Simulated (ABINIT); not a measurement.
Crystal: BeRhS3.

```
Be Rh S
1.0
     4.34672    0.00000    0.00000
     0.00000    4.34672    0.00000
     0.00000    0.00000    4.34672
Be Rh S
1 1 3
Direct
  0.00000 0.00000 0.00000
  0.50000 0.50000 0.50000
  0.00000 0.50000 0.50000
  0.50000 0.50000 0.00000
  0.50000 0.00000 0.50000
```

The cell was built by a generator and needn't be a form met in nature.

| Property | Result |
| --- | --- |
| Program | ABINIT 10.8.3 (patched build) |
| Task | relaxation of cell and atoms |
| Functional | PBE |
| Potentials or basis | JTH PAW PBE v2.0 |
| Cutoff | 544 eV |
| k mesh | 6 × 6 × 6 |
| Occupations | fermi-dirac, width 0.05 eV |
| Spin | no spin polarisation |

At the start: pressure 23.0 GPa; volume 16.43 Å³/atom.

**Question.** Where does the relaxation end?

**Answer.** Over 5 steps the energy falls by 202.0 meV/atom and the volume is 19.75 Å³/atom (+20.3 %); space group Pm-3m (No. 221, to 0.05 Å).

Step by step:
| step | energy change (eV) | largest force (eV/Å) | pressure (GPa) | volume (Å³) |
| --- | --- | --- | --- | --- |
| 1 | 0.0000 | 0.0000 | 23.00 | 82.13 |
| 2 | -0.6392 | 0.0000 | 12.24 | 88.04 |
| 3 | -0.9934 | 0.0000 | 2.19 | 96.32 |
| 4 | -1.0095 | 0.0000 | 0.30 | 98.42 |
| 5 | -1.0099 | 0.0000 | 0.01 | 98.76 |

Final structure:
```
CELL_PARAMETERS angstrom
4.62233 0.00000 0.00000
0.00000 4.62233 0.00000
0.00000 0.00000 4.62233
ATOMIC_POSITIONS crystal
Be 0.00000 0.00000 0.00000
Rh 0.50000 0.50000 0.50000
S 0.00000 0.50000 0.50000
S 0.50000 0.50000 0.00000
S 0.50000 0.00000 0.50000
```

Caveat: the volume moved by over 15 %; the atomic spheres overlap.

Time and hardware: the PBE cell relaxation behind this (5 atoms in its input) took 6.2 min of wall time on one thread of Arm Neoverse V1. Launch command: `abinit run.abi > log 2>&1`. The host was shared, so the time is rough.
